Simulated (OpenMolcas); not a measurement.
# InNH3Cl (SMILES [NH2][InH][Cl]), step by step, part 2 of 3

OpenMolcas 26.06. Earlier steps stand in the parts before.

**5. An energy scan at SC-NEVPT2(2,2)/ANO-R1 (sfX2C, RICD fitting, pt2 variant SC-NEVPT2) (run 4)**

step4.input

```
>>> COPY $CurrDir/step2.RasOrb $Project.RasOrb
>>> ForEach K in (1, 2, 3, 4, 5, 6, 7, 8, 9)

&GATEWAY
  COORD=$CurrDir/point$K.xyz
  BASIS=ANO-R1
  GROUP=NoSym
  RICD

&SEWARD

&RASSCF
  FILEORB=$Project.RasOrb
  SPIN=1
  NACTEL=2 0 0
  INACTIVE=37
  RAS2=2
  ORBLISTING=Nothing

&CASPT2
  SC-NEVPT2
  FROZEN=24
>>> EndDo
```

Launch:

```bash
$ export MOLCAS_MEM=1860
$ pymolcas step4.input > step4.log
```

The program printed:

```text
--- Start Module: gateway ---

                                              &GATEWAY

                       available to each process: 1.9 GB of memory, 1 thread

++    Symmetry information:
      ---------------------

                    Character Table for C1

                             E
                    a        1  x, y, xy, Rz, z, xz, Ry, yz, Rx, I
--

++    Basis set information:
      ----------------------

      Basis set label: N.ANO-R...3S2P1D.

      Electronic valence basis set:
      ------------------
      Associated Effective Charge   7.000000 au
      Associated Actual Charge      7.000000 au
      Nuclear Model: Finite nucleus - Gaussian distribution
        Gaussian exponent, Xi/bohr**(-2):  6.28656E+08

      Shell  nPrim  nBasis  Cartesian Spherical Contaminant
         s      13       3        X
         p       8       2        X
         d       4       1                 X

      Basis set label: IN.ANO-R...6S5P3D1F.

      Electronic valence basis set:
      ------------------
      Associated Effective Charge  49.000000 au
      Associated Actual Charge     49.000000 au
      Nuclear Model: Finite nucleus - Gaussian distribution
        Gaussian exponent, Xi/bohr**(-2):  1.95486E+08

      Shell  nPrim  nBasis  Cartesian Spherical Contaminant
         s      23       6        X
         p      18       5        X
         d      12       3                 X
         f       6       1                 X

      Basis set label: CL.ANO-R...4S3P1D.

      Electronic valence basis set:
      ------------------
      Associated Effective Charge  17.000000 au
      Associated Actual Charge     17.000000 au
      Nuclear Model: Finite nucleus - Gaussian distribution
        Gaussian exponent, Xi/bohr**(-2):  3.84638E+08

      Shell  nPrim  nBasis  Cartesian Spherical Contaminant
         s      17       4        X
         p      11       3        X
         d       7       1                 X

      Basis set label: H.ANO-R...2S1P.

      Electronic valence basis set:
      ------------------
      Associated Effective Charge   1.000000 au
      Associated Actual Charge      1.000000 au
      Nuclear Model: Finite nucleus - Gaussian distribution
        Gaussian exponent, Xi/bohr**(-2):  2.12482E+09

      Shell  nPrim  nBasis  Cartesian Spherical Contaminant
         s       7       2        X
         p       4       1        X
--

++    Molecular structure info:
      -------------------------

                    ************************************************
                    **** Cartesian Coordinates / bohr, angstrom ****
                    ************************************************

     Center  Label                x              y              z                     x              y              z
        1      N1              -1.891491      -0.007228      -0.702967             -1.000934      -0.003825      -0.371994
        2      IN2              1.534393      -0.081872       0.869285              0.811966      -0.043325       0.460006
        3      CL3              1.872341      -3.346705       3.116536              0.990800      -1.771000       1.649200
        4      H4              -2.266791       1.076152      -2.222496             -1.199534       0.569475      -1.176094
        5      H5              -2.907030      -1.618409      -0.745864             -1.538334      -0.856425      -0.394694
        6      H6               3.925653       2.043692       0.846420              2.077366       1.081475       0.447906

                    ***************************************
                    *    InterNuclear Distances / bohr    *
                    ***************************************

               1 N1            2 IN2           3 CL3           4 H4            5 H5            6 H6
    1 N1       0.000000
    2 IN2      3.770177        0.000000
    3 CL3      6.317210        3.977873        0.000000
    4 H4       1.903557        5.034792        8.074610        0.000000
    5 H5       1.905010        4.969496        6.383379        3.138631        0.000000
    6 H6       6.359720        3.199479        6.198862        6.978591        7.914032        0.000000

                    *******************************************
                    *    InterNuclear Distances / angstrom    *
                    *******************************************

               1 N1            2 IN2           3 CL3           4 H4            5 H5            6 H6
    1 N1       0.000000
    2 IN2      1.995092        0.000000
    3 CL3      3.342923        2.105000        0.000000
    4 H4       1.007319        2.664297        4.272900        0.000000
    5 H5       1.008088        2.629744        3.377939        1.660892        0.000000
    6 H6       3.365419        1.693091        3.280297        3.692911        4.187925        0.000000

                    **************************************
                    *    Valence Bond Angles / degree    *
                    **************************************
                          Atom centers                 Phi
                      4 H4       1 N1       5 H5       110.99
--

            Nuclear Potential Energy            370.68215378 au

--- Stop Module: gateway /rc=_RC_ALL_IS_WELL_ ---
--- Module gateway spent 11 seconds ---

--- Start Module: seward ---

                                              &SEWARD

                       available to each process: 1.9 GB of memory, 1 thread

[... 117 lines left out ...]
                                         RASSCF iterations: Energy and convergence statistics
[... 23 lines left out ...]
      conf/sym  11     Coeff  Weight
[... 24 lines left out ...]
      Final state energy(ies):
[... 106 lines left out ...]
      Spin density orbitals for root   1 are written to the SPDORB.1 file
[... 93 lines left out ...]
      Reference energy:       -6395.5121317891
[... 16 lines left out ...]
      Total energy:           -6396.2246764229
[... 286 lines left out ...]
      Convergence after 16 iterations
[... 16 lines left out ...]
      Natural orbitals and occupation numbers for root  1
[... 23 lines left out ...]
::    RASSCF root number  1 Total energy:  -6395.53529125
[... 115 lines left out ...]
 ###    WARNING: User changed nr of frozen orbitals.                         ###
[... 84 lines left out ...]
      Total energy:           -6396.2438153294
[... 15 lines left out ...]
      Reference weight:           0.83476
[... 292 lines left out ...]
      Note: transformation to natural orbitals
[... 12 lines left out ...]
      *                                                    Final results                                                     *
[... 20 lines left out ...]
      Von Neumann Entropy (Root   1) =  0.07641
[... 160 lines left out ...]
      Imaginary shift                            0.00
[... 40 lines left out ...]
      Reference weight:           0.83326
[... 27 lines left out ...]
::    SC-NEVPT2 Root  1     Total energy:  -6396.23468911
[... 281 lines left out ...]
      printout of CI-coefficients larger than  0.05 for root  1
[... 12 lines left out ...]
++    Final optimization conditions:
[... 46 lines left out ...]
      Dipole Moment (debye):
[... 150 lines left out ...]
 Compute H0 matrices for state    1
[... 29 lines left out ...]
  FINAL SC-NEVPT2 RESULT:
[... 211 lines left out ...]
      Nuclear repulsion energy =  284.78615458
[... 91 lines left out ...]
      energy=   -6395.459159
[... 15 lines left out ...]
      RASSCF energy for state  1                  -6395.45915924
[... 115 lines left out ...]
      Natural orbitals for root   1 are written to the RASORB.1 file
[... 92 lines left out ...]
  FINAL PC-NEVPT2 RESULT:
[... 15 lines left out ...]
      Reference energy:       -6395.4591592417
[... 278 lines left out ...]
                                         RASSCF iterations: Energy and convergence statistics
[... 23 lines left out ...]
      conf/sym  11     Coeff  Weight
[... 24 lines left out ...]
      Final state energy(ies):
[... 107 lines left out ...]
      Spin density orbitals for root   1 are written to the SPDORB.1 file
[... 93 lines left out ...]
      Reference energy:       -6395.4246550111
[... 16 lines left out ...]
      Total energy:           -6396.1292890333
[... 286 lines left out ...]
      Convergence after 23 iterations
[... 16 lines left out ...]
      Natural orbitals and occupation numbers for root  1
[... 23 lines left out ...]
::    RASSCF root number  1 Total energy:  -6395.40862933
[... 117 lines left out ...]
 ###    WARNING: User changed nr of frozen orbitals.                         ###
[... 84 lines left out ...]
      Total energy:           -6396.1084957583
[... 15 lines left out ...]
      Reference weight:           0.83375
[... 292 lines left out ...]
      Note: transformation to natural orbitals
[... 12 lines left out ...]
      *                                                    Final results                                                     *
[... 20 lines left out ...]
      Von Neumann Entropy (Root   1) =  0.98937
[... 162 lines left out ...]
      Imaginary shift                            0.00
[... 40 lines left out ...]
      Reference weight:           0.83461
[... 27 lines left out ...]
::    SC-NEVPT2 Root  1     Total energy:  -6396.10295452
[... 281 lines left out ...]
      printout of CI-coefficients larger than  0.05 for root  1
[... 12 lines left out ...]
++    Final optimization conditions:
[... 46 lines left out ...]
      Dipole Moment (debye):
[... 56 lines left out ...]
      NBO located      1.000 non-bonded electrons on atom IN2
      NBO located      1.000 non-bonded electrons on atom IN2
      NBO located      1.000 non-bonded electrons on atom IN2
      NBO located      1.000 non-bonded electrons on atom IN2
      NBO located      1.000 non-bonded electrons on atom IN2
      NBO located      1.009 non-bonded electrons on atom CL3
      NBO located      1.001 non-bonded electrons on atom CL3
      NBO located      1.000 non-bonded electrons on atom CL3
      NBO located      1.000 non-bonded electrons on atom CL3
      NBO located      1.000 non-bonded electrons on atom CL3
      NBO located      1.000 non-bonded electrons on atom CL3
      NBO located      1.000 non-bonded electrons on atom CL3
      The remaining    8.235 electrons are to be considered as diffuse
--

--

      Average orbitals are written to the RASORB file
      Natural orbitals for root   1 are written to the RASORB.1 file
      Spin density orbitals for root   1 are written to the SPDORB.1 file

--- Stop Module: rasscf /rc=_RC_ALL_IS_WELL_ ---
--- Module rasscf spent 4 seconds ---

--- Start Module: caspt2 ---

                                              &CASPT2

                       available to each process: 1.9 GB of memory, 1 thread

 ###############################################################################
 ###    WARNING: User changed nr of frozen orbitals.                         ###
 ###############################################################################

++    Wave function specifications:
      -----------------------------

      Number of closed shell electrons          26
      Number of electrons in active shells       2
      Max number of holes in RAS1 space          0
      Max number of electrons in RAS3 space      0
      Number of inactive orbitals               13
      Number of active orbitals                  2
      Number of secondary orbitals              51
      Spin quantum number                      0.0
      State symmetry                             1
      Number of CSFs                             3
      Number of CASSCF root(s) available         1
      NEVPT2 state passed to geometry opt.       1
      A file JOBMIX will be created
      This is a CASSCF or RASSCF reference function
--

++    Orbital specifications:
      -----------------------

      Symmetry species                           1
                                                 a
      Frozen orbitals                           24
      Inactive orbitals                         13
      Active orbitals                            2
      Secondary orbitals                        51
      Deleted orbitals                           0
      Number of basis functions                 90
--

++    NEVPT2 specifications:
      ----------------------

      Type of calculation                        SS-NEVPT2
      Internal contraction for energies          partially and strongly contracted
                                                 (PC-NEVPT2 and SC-NEVPT2)
      Denominator threshold for SC-NEVPT2        1.00E-09
      Fock operator                              state-specific
      0th-order Hamiltonian                      DYALL
      IPEA shift                                 0.00
      Real shift                                 0.00
      Imaginary shift                            0.00
      The input orbitals will be transformed to quasi-canonical
--

--------------------------------------------------------------------------------
 Estimated memory requirements:
  POLY3 :                   250070
  RHS:                      508756
  SIGMA :                   491332
  PRPCTL:                        0
 Available workspace:    232487196

++ NEVPT2 computation for group   1

********************************************************************************
 Multi-State initialization phase begins for group   1
--------------------------------------------------------------------------------
********************************************************************************
 Compute H0 matrices for state    1
--------------------------------------------------------------------------------
--------------------------------------------------------------------------------
 H0 matrices have been computed.

********************************************************************************
  NEVPT2 EQUATION SOLUTION
--------------------------------------------------------------------------------

  Total nr of NEVPT2 parameters:
   Before reduction:      316400
   After  reduction:      309177

 Variance of |WF0>:       3.0301327082
-----------------------------------------------------------------------------------------------------------------------------

  FINAL PC-NEVPT2 RESULT:

      Reference energy:       -6395.4041340458
      E2 (Non-variational):      -0.6978787090
      E2 (Variational):          -0.6978787090
      Total energy:           -6396.1020127548
      Residual norm:              0.0000000000
      Reference weight:           0.83473

      Contributions to the PC-NEVPT2 correlation energy
      Active & Virtual Only:         -0.0000040932
      One Inactive Excited:          -0.0652885126
      Two Inactive Excited:          -0.6325861032

  FINAL SC-NEVPT2 RESULT:

      Reference energy:       -6395.4041340458
      E2 (Non-variational):      -0.6978780863
      E2 (Variational):          -0.6978780863
      Total energy:           -6396.1020121321
      Residual norm:              0.0000000000
      Reference weight:           0.83473

      Contributions to the SC-NEVPT2 correlation energy
      Active & Virtual only:         -0.0000041179
      One Inactive Excited:          -0.0652878971
      Two Inactive Excited:          -0.6325860713

   (Skip denominator check etc. with SC-NEVPT2 wavefunction)

   (Skipping property calculation,
    use PROP keyword to activate)
--

  Total SC-NEVPT2 energies:
::    SC-NEVPT2 Root  1     Total energy:  -6396.10201213

  A NEW JOBIPH FILE NAMED 'JOBMIX' IS PREPARED.
********************************************************************************
--- Stop Module: caspt2 /rc=_RC_ALL_IS_WELL_ ---
--- Module caspt2 spent 1 second ---

>>> END FOREACH

.##################.
.# Happy landing! #.
.##################.

    Timing: Wall=249.57 User=225.50 System=14.51
```

It took 4.2 min on 1 thread of Intel Xeon Platinum 8259CL at 2.50GHz (Skylake/Cascade Lake), shared host; peak memory 0.28 GiB.

The scan, from its lowest point:

```csv
Cl3–In2 (Å),energy (kJ/mol)
2.105,49.9
2.339,0.0
2.573,23.6
2.924,94.7
3.391,202.7
3.976,300.3
4.678,355.1
5.613,369.5
7.017,372.0
```

(Continued in part 3 of 3.)
